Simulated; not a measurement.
**SnTe2: a single-point run**

Aim: a sound single-point run of SnTe2. The structure is shown as the input types it. The cell is built on a prototype (3R-MoS2 type) and needn't be the phase found in nature.

Computed with an electronic-structure code (density functional or hybrid calculation with the settings of its input, plane waves (as first typed), unless a step's input says otherwise).

2 further runs of the same task are left out: 1 for a known fault of the program, 1 that didn't finish. Runs told in other sessions of the task aren't counted.

## (1) The system as given

Symmetry: R3m, No. 160, trigonal system. The conventional cell has a = 4.155 Å, b = 4.155 Å, c = 18.598 Å, α = 90.00°, β = 90.00°, γ = 120.00°. Sn (site symmetry 3m) has 6 Te at 3.04 to 3.08 Å in its first shell of neighbours. Te (site symmetry 3m) is surrounded by 3 Sn at 3.08 Å and 3 Te at 3.39 Å. Around Te (site symmetry 3m) lie 3 Sn at 3.04 Å and 3 Te at 3.39 Å.

Structure file:

```cif
data_structure
_symmetry_space_group_name_H-M 'R3m:H'
_symmetry_Int_Tables_number 160
_cell_length_a 4.1551
_cell_length_b 4.1551
_cell_length_c 18.5977
_cell_angle_alpha 90.000
_cell_angle_beta 90.000
_cell_angle_gamma 120.000
_cell_volume 278.07
loop_
_atom_site_label
_atom_site_type_symbol
_atom_site_symmetry_multiplicity
_atom_site_Wyckoff_symbol
_atom_site_fract_x
_atom_site_fract_y
_atom_site_fract_z
_atom_site_occupancy
Sn1 Sn 3 a 0.00000 0.00000 0.00107 1
Te1 Te 3 a 0.33333 0.66667 0.23065 1
Te2 Te 3 a 0.66667 0.33333 0.10161 1
```

## (2) Running it

input.yaml

```yaml
crystal:
  lattice:
    - [2.0775601589, 1.199479917, 6.199235473]
    - [-2.0775601589, 1.199479917, 6.199235473]
    - [0.0, -2.398959834, 6.199235473]
  atoms:
    - { symbol: Sn, position: [-0.0010738717, -0.0010738717, -0.0010738717] }
    - { symbol: Te, position: [0.4360168982, 0.4360168982, 0.4360168982] }
    - { symbol: Te, position: [0.2317236401, 0.2317236401, 0.2317236401] }
kpoints:
  mp_grid: { grid: [2, 4, 6] }
hamiltonian:
  xc: pbe
scf:
  occupations: { method: fermi_dirac, width: 0.02 }
  n_extra_bands: 4
output:
  forces: true
  stress: true
  eigenvalues: true
```

On the command line:

```sh
dft run input.yaml --threads 4 --pin off --max-ram 3686MiB --backend cpu --events-out ev --progress --plain --runs-dir out
```

Log:

```text
Warning: crystal.symmetry: narrowed to the stabiliser of the k-point mesh — unitary ops 6 → 1; excluded 5 operations that carry a point of the 2×4×6 mesh (shift [0, 0, 0]) off the mesh (the run samples exactly the mesh kpoints.mp_grid names, as under crystal.symmetry.detect: false, and its converged state has the mesh's symmetry, not the crystal's; ε∞, the Born charges and the force constants of a linear response (`dielectric:` by the response, `phonons.method: dfpt`) are averaged over those of the crystal's operations that the state keeps within a tolerance, where `mesh_tensors`, `unaveraged_element` or `gamma_mean_max_change_ev_ang2` stands beside them; a row that `dielectric.field_direction` solves alone is averaged likewise, with nothing beside; a Γ-centred mesh of equal divisions is mapped onto itself by every operation and keeps the whole group, as does a half-shifted one under kpoints.further_shifts: images)
Warning: RAYON_NUM_THREADS=4 ignored (pool sized by the plan → 4); use --threads N
basis.fft_grid_basis auto: the FFT boxes are laid along the combinations [[1, 0, -1], [0, 1, -1], [0, 0, 1]] of the cell's own vectors, 4.155, 4.155 and 6.647 Å long. The dense box has 30×30×45 points. Along the cell's own vectors, as sized, it would have 45×45×45, 2.25 times as many. Of the 6 symmetry operations that the crystal satisfies within crystal.symmetry.tolerance (time reversal apart; of a slab, those that keep its plane) the dense box along the cell's own vectors carries 6, and the one as laid loses 4 of those. basis.fft_grid_basis: typed keeps the cell's own vectors: state it where this run's energies or levels are differenced outside the engine with another run's, or held beside a run that keeps those vectors.
scf.n_extra_bands = 4 over 23 filled bands (N_el = 46.0): the run solves 27 bands
Engine: dft, aarch64-unknown-linux-gnu
Pseudopotentials: kind: paw
Pseudopotential: Sn, paw, valence charge 14, recommended cutoff 420 eV (normal), Sn.paw
Pseudopotential: Te, paw, valence charge 16, recommended cutoff 420 eV (normal), Te.paw
Functional definition: PBE
  parameter kappa = 0.804
  parameter beta = 0.06672455060314922
  exchange = pbe_x(kappa = kappa, mu = beta*pi^2/3)
  correlation = pbe_c(beta = beta)
Crystal: 3 atoms, lattice volume = 92.691 Å³
Basis set: ecut = 420 eV, 1767 PW (Γ), FFT grids on a1−a3, a2−a3, a3, exchange–correlation on 60×60×90 points (8 copies of the dense FFT grid, shifted against one another)
Bands: 27, of which v1, the nominal top of the filled ones, is band 23 counted from 1 (22 counted from 0)
Symmetry: 1 space group operations
k-points: 28 of 48 (time reversal used)
Non-local potential: Sn, projectors of the file, l = 0: 2, l = 1: 2, l = 2: 2, l = 3: 2
Non-local potential: Te, projectors of the file, l = 0: 2, l = 1: 2, l = 2: 2, l = 3: 2
PAW form: soft (Blöchl's): semilocal exchange-correlation on the pseudo side does not see the compensation charge
PAW one-centre angular grid: Sn, 590 points (default); XC on 64 Gauss nodes
PAW one-centre angular grid: Te, 590 points (default); XC on 64 Gauss nodes
Initial density: superposition of atomic densities (neutral atoms: chi_scale 0, normalization atom), corrected by the library's trained network
Initial wavefunctions: pseudopotential atomic-orbital guess
Functional: x = pbe(κ = 0.804, μ = 0.2195149727645171), c = pbe(β = 0.06672455060314922)
SCF iter   1: F=—  HF=-19984.194105 eV  |F-HF|=—  |Δ(HF+E_count)|=         —  Δρ=3.18e-3  dr2=1.33e-2  ethr=1.77e-3  ⟨swp⟩=7.4  Hψ=3566  notcnv=0
preconditioner: auto → Kerker (q_TF=auto, 2.428 Å⁻¹)  [metal: Δε(μ)=0.051 eV  Ē_g=7.751 eV  σ=0.020 eV  W_gap=0.44  n_scr=22 (ndim 8)  ℏωp=15.4 eV  f_vac=0.008  D(μ)=2.72/eV (n_scr^D=22)]
SCF iter   2: F=—  HF=-19984.191229 eV  |F-HF|=—  |Δ(HF+E_count)|=   2.88e-3  Δρ=1.98e-3  dr2=5.73e-3  ethr=2.89e-5  ⟨swp⟩=2.4  Hψ=1429  notcnv=0
SCF iter   3: F=—  HF=-19984.190842 eV  |F-HF|=—  |Δ(HF+E_count)|=   3.87e-4  Δρ=4.74e-4  dr2=3.67e-4  ethr=1.25e-5  ⟨swp⟩=2.1  Hψ=1148  notcnv=0
SCF iter   4: F=—  HF=-19984.190767 eV  |F-HF|=—  |Δ(HF+E_count)|=   7.48e-5  Δρ=2.39e-4  dr2=1.14e-4  ethr=7.97e-7  ⟨swp⟩=2.5  Hψ=1396  notcnv=0
SCF iter   5: F=—  HF=-19984.190772 eV  |F-HF|=—  |Δ(HF+E_count)|=   4.88e-6  Δρ=8.90e-5  dr2=1.87e-5  ethr=2.47e-7  ⟨swp⟩=3.0  Hψ=1410  notcnv=0
SCF iter   6: F=—  HF=-19984.190774 eV  |F-HF|=—  |Δ(HF+E_count)|=   1.56e-6  Δρ=2.94e-5  dr2=1.64e-6  ethr=4.06e-8  ⟨swp⟩=2.2  Hψ=1062  notcnv=0
SCF iter   7: F=—  HF=-19984.190774 eV  |F-HF|=—  |Δ(HF+E_count)|=   5.31e-7  Δρ=1.26e-5  dr2=2.05e-7  ethr=3.57e-9  ⟨swp⟩=2.0  Hψ=1121  notcnv=0
SCF iter   8: F=-19984.190774 eV  HF=-19984.190774 eV  |F-HF|=6.18e-10  |Δ(HF+E_count)|=   1.89e-8  Δρ=4.11e-6  dr2=2.45e-8  ethr=2.17e-10  ⟨swp⟩=6.0  Hψ=3112  notcnv=0
SCF 1 converged in 8 iterations: F = -19984.190774 eV  dr2 = 2.45e-8
SCF converged after 8 iterations
Free energy (F): -19984.190774 eV
Harris-Foulkes:  -19984.190774 eV  (|F-HF|=6.18e-10)
Internal energy: -19984.186943 eV  (E = F + TS)
E sigma→0 (E₀):  -19984.188859 eV
Entropy (-TS):   -0.003831 eV (-1.277 meV/atom)
Fermi energy:    9.683573 eV
--- Per-component energies (eV) ---
  E_band       = -596.213077
  E_kinetic    = 547.152973
  E_local      = -3321.885658  (includes V_loc(G=0)·N_el)
  E_nonlocal   = -653.019231
  E_hartree    = 2124.712502
  E_xc         = -631.159702
  E_vxc        = -304.220346  (∫ρ·V_xc dr)
  E_paw        = -13460.070216  (= ΣΔE_a)
  E_vpaw       = -1113.662412  (= ΣTr[D̂ρ^β])
  E_aug_tail   = -0.000400  (compensation charges beyond the density's cutoff)
  E_ewald      = -4589.917212
  E_smearing   = -0.003831  (= −TS)
  E_closure    = -0.000000  (closes the sum)
  Σ components = -19984.190774   (vs F -19984.190774, Δ=0.00e0)
--- Forces (eV/Å), atoms counted from 1 ---
  atom   1  Sn    -0.11852215     0.01081514    -0.05223922
  atom   2  Te     0.21030249     0.05769050     0.20913799
  atom   3  Te    -0.09177307    -0.06850980    -0.15690407
  max |Σ_I F_I| component: 7.27e-6 eV/Å
--- Stress (GPa, compression-positive) ---
        2.652942       0.211799       0.532499
        0.211799       2.994658      -0.950164
        0.532499      -0.950164       0.164437
  P = ⅓ Tr σ = 1.9373 GPa (19.373 kbar)
--- Band table (eV; the first three rows and the last of 28) ---
  k-point 0: bands = ["-27.3690", "-27.3570", "-27.3523", "-27.3449", "-27.3303", "-27.3216", "-27.2921", "-27.2912", "-27.2566", "-27.2557", "-12.0050", "-12.0043", "-11.9837", "-11.9798", "-11.9769", "-3.3144", "-0.9673", "2.2010", "8.6964", "8.7101", "8.7636", "8.7741", "8.7821", "9.1191", "12.3487", "12.3572", "13.7148"]
  k-point 1: bands = ["-27.3688", "-27.3572", "-27.3520", "-27.3448", "-27.3307", "-27.3211", "-27.2922", "-27.2908", "-27.2567", "-27.2551", "-12.0056", "-11.9999", "-11.9874", "-11.9801", "-11.9752", "-3.0646", "-0.8865", "2.4335", "6.3453", "7.2085", "8.2029", "8.5873", "9.8693", "10.4371", "12.0533", "12.8917", "13.2459"]
  k-point 2: bands = ["-27.3684", "-27.3576", "-27.3515", "-27.3446", "-27.3314", "-27.3200", "-27.2925", "-27.2900", "-27.2568", "-27.2541", "-12.0080", "-11.9975", "-11.9886", "-11.9810", "-11.9702", "-2.4098", "-0.7434", "2.5250", "4.9277", "6.0445", "7.6927", "7.9898", "8.7955", "10.1165", "11.3182", "13.3566", "13.7219"]
  k-point 27: bands = ["-27.3703", "-27.3573", "-27.3513", "-27.3456", "-27.3296", "-27.3212", "-27.2921", "-27.2911", "-27.2566", "-27.2557", "-12.0050", "-12.0043", "-11.9837", "-11.9797", "-11.9767", "-2.5973", "-2.3514", "4.0852", "6.4511", "8.0673", "8.0808", "9.7342", "9.7418", "10.9473", "12.0182", "12.0193", "12.4163"]
```

Wall time 2.9 s (4 threads of Arm Neoverse N1, shared host); peak memory 0.37 GiB.

## (3) Checking the result

This run ends as converged, with warnings (symmetry narrowed by mesh). Its log warns: «crystal.symmetry: narrowed to the stabiliser of the k-point mesh — unitary ops 6 → 1; excluded 5 operations that carry a point of the 2×4×6 mesh (shift [0, 0 ...»

In the input, kpoints.mp_grid.grid is [2, 4, 6]. Unequal divisions along equivalent axes break the crystal's symmetry in the sampling.

The test: set kpoints.mp_grid.grid to [6, 6, 6].

## (4) Second run, to compare

Edit input.yaml of step 2 so:

```diff
@@ -10,3 +10,3 @@
 kpoints:
-  mp_grid: { grid: [2, 4, 6] }
+  mp_grid: { grid: [6, 6, 6] }
 hamiltonian:
```

On the command line:

```sh
dft run input.yaml --threads 4 --pin off --max-ram 3686MiB --backend cpu --events-out ev --progress --plain --runs-dir out
```

From the output:

```text
[...]
Basis set: ecut = 420 eV, 1767 PW (Γ), FFT grids on a1−a3, a2−a3, a3, exchange–correlation on 60×60×90 points (8 copies of the dense FFT grid, shifted against one another)
[...]
k-points: 32 of 216 (time reversal used)
[...]
SCF iter   1: F=—  HF=-19984.155499 eV  |F-HF|=—  |Δ(HF+E_count)|=         —  Δρ=1.87e-3  dr2=2.79e-3  ethr=1.77e-3  ⟨swp⟩=7.3  Hψ=4060  notcnv=0
preconditioner: auto → Kerker (q_TF=auto, 2.428 Å⁻¹)  [metal: Δε(μ)=0.021 eV  Ē_g=7.729 eV  σ=0.020 eV  W_gap=0.26  n_scr=22 (ndim 8)  ℏωp=15.4 eV  f_vac=0.008  D(μ)=2.55/eV (n_scr^D=22)]
SCF iter   2: F=—  HF=-19984.154319 eV  |F-HF|=—  |Δ(HF+E_count)|=   1.18e-3  Δρ=1.16e-3  dr2=1.27e-3  ethr=6.08e-6  ⟨swp⟩=2.0  Hψ=1959  notcnv=0  defer=1
[...]
SCF iter   6: F=—  HF=-19984.154977 eV  |F-HF|=—  |Δ(HF+E_count)|=   5.44e-7  Δρ=1.41e-5  dr2=2.20e-7  ethr=4.42e-9  ⟨swp⟩=2.0  Hψ=1116  notcnv=0  defer=1
SCF iter   7: F=-19984.154977 eV  HF=-19984.154977 eV  |F-HF|=8.96e-9  |Δ(HF+E_count)|=   2.35e-8  Δρ=4.18e-6  dr2=3.93e-8  ethr=2.17e-10  ⟨swp⟩=6.1  Hψ=3553  notcnv=0
[...]
SCF converged after 7 iterations
Free energy (F): -19984.154977 eV
[...]
E sigma→0 (E₀):  -19984.153454 eV
[...]
Fermi energy:    9.572535 eV
[...]
  P = ⅓ Tr σ = 1.7611 GPa (17.611 kbar)
[...]
```

It took 3.2 s on 4 threads of Arm Neoverse N1, shared host; peak memory 0.38 GiB.

```csv
run,ending,energy change,pressure (GPa),gap (eV),force (eV/Å),cycles,time
first try,converged,-11.9 meV/atom,1.9,0.00,0.30,8,2.9 s
second try,converged,0,1.8,0.00,0.24,7,3.2 s
```

## (5) Outcome

```
                           quantity                      value
                          first try    converged, 8 SCF cycles
                 fault in the input              uneven k-mesh
                         second try    converged, 7 SCF cycles
energy (zero set by the potentials)             -19984.1550 eV
                           pressure                   1.76 GPa
                    gap on the mesh  none (metal on this mesh)
                      largest force                 0.241 eV/Å
```

**Reading.** Both runs converge, but the first lies -11.9 meV/atom from the second; in the second, the largest force goes from 0.30 to 0.24 eV/Å. The second, on usual settings, is the one to trust of the two, though its own convergence isn't tested here. The largest force in the second run is 0.241 eV/Å, so the atoms are not at their relaxed places.
